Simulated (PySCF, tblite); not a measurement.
**C5H8BClO: geometry, infrared bands and NMR shifts**

Wanted: the infrared bands and NMR shifts of C5H8BClO (`ClCC1=CCCBO1`), by calculation.

The runs use tblite 0.8.0 and PySCF 2.14.0, with density-fitted response routines of our own; the level of theory stands in each step. All values are computed, except where a source is named. Atoms are numbered from 0 throughout.

## Step 1: The starting structure

16 atoms, charge 0, multiplicity 1; geometry from: force field or distance geometry start.

Bonds of the start (Å): Cl0–C1 1.77, C1–C2 1.48, C2–C3 1.35, C3–C4 1.51, C4–C5 1.54, C5–B6 1.59, B6–O7 1.49, O7–C2 1.41, C1–H8 1.12, C1–H9 1.11, C3–H10 1.08, C4–H11 1.12, C4–H12 1.11, C5–H13 1.11, C5–H14 1.11, B6–H15 1.19.

## Step 2: Geometry optimisation with GFN2-xTB

Job settings and geometry (Å):

```
{"job": {"kind": "relax", "xc": "GFN2-xTB", "basis": "xTB"}, "charge": 0, "multiplicity": 1}
Cl     3.034700     1.389400    -0.741300
C      2.461400     0.112900     0.348700
C      0.981700     0.011400     0.312000
C      0.368100    -0.696700    -0.666700
C     -1.128500    -0.911900    -0.663900
C     -1.908800     0.328200    -0.205500
B     -1.250000     0.880900     1.134900
O      0.232000     0.735900     1.262900
H      2.796100     0.350300     1.392400
H      2.928900    -0.858100     0.071500
H      0.961000    -1.213800    -1.409800
H     -1.455900    -1.183900    -1.697000
H     -1.374100    -1.765600     0.005000
H     -1.846800     1.121800    -0.980900
H     -2.970900     0.075100    -0.021600
H     -1.836600     1.633000     1.847900
```

On the command line:

```console
OMP_NUM_THREADS=1 python probes_run.py task.json out
```

The driver reads the jobs from task.json and runs them one after another.

**Question.** This job is followed by: GFN2-xTB harmonic vibrations, gas phase; GIAO PBE0/pcSseg-1 NMR shielding, non-relativistic, gas phase. Predict these results of the whole session: strongest single infrared mode (GFN2-xTB); zero-point energy (GFN2-xTB); 13C shifts against TMS (PBE0/pcSseg-1); 1H shifts against TMS (PBE0/pcSseg-1, means over atoms taken as alike); 35Cl shifts against HCl (PBE0/pcSseg-1); 11B shifts against BF3·OEt2 (PBE0/pcSseg-1); 17O shifts against H2O (PBE0/pcSseg-1); surface potential, least and greatest.

**Answer**, as computed:

| quantity | value |
| --- | --- |
| strongest single infrared mode (GFN2-xTB) | 1287 cm⁻¹, 199 km/mol |
| zero-point energy (GFN2-xTB) | 76.7 kcal/mol |
| 13C shifts against TMS (PBE0/pcSseg-1) | 159.2, 120.7, 52.1, 20.4, 15.2 ppm |
| 1H shifts against TMS (PBE0/pcSseg-1, means over atoms taken as alike) | 5.66, 5.54, 4.22, 2.19, 1.09 ppm |
| 35Cl shifts against HCl (PBE0/pcSseg-1) | 158 ppm |
| 11B shifts against BF3·OEt2 (PBE0/pcSseg-1) | 48.5 ppm |
| 17O shifts against H2O (PBE0/pcSseg-1) | 251.8 ppm |
| surface potential, least and greatest | -0.90 V and 1.14 V |

In words: Over 42 steps the energy fell by 0.616 eV; of the close pairs, B6–O7 changed most, 1.495 to 1.338 Å. All 42 modes are real, so the xTB geometry is a minimum. Unscaled tight-binding wavenumbers are off by several per cent, some by more. Its intensities can rank the bands wrongly. The most deshielded carbon is C2 (alkene carbon bearing oxygen), at 159.2 ppm: an sp2 carbon further deshielded by the attached heteroatom. The most deshielded hydrogen is H10 (hydrogen on a β carbon of an enol-ether or enamine type C=C), at 5.66 ppm: a vinylic proton, deshielded by the sp2 carbon and the C=C anisotropy. At PBE0/pcSseg-1: The largest span, 566 ppm, is at Cl0, where the paramagnetic term is -353 ppm. By nearest atom (PBE0/pcSseg-1), the HOMO sits on C2, C3 about 29 % each; O7 12 % and the LUMO on B6 24 %; C2, C3 about 16 % each.

Wall times with 16 atoms in the input: PBE0/pcSseg-1 NMR shielding in PySCF, 32 s, on one thread of Arm Neoverse V2. The hosts were shared with other jobs.
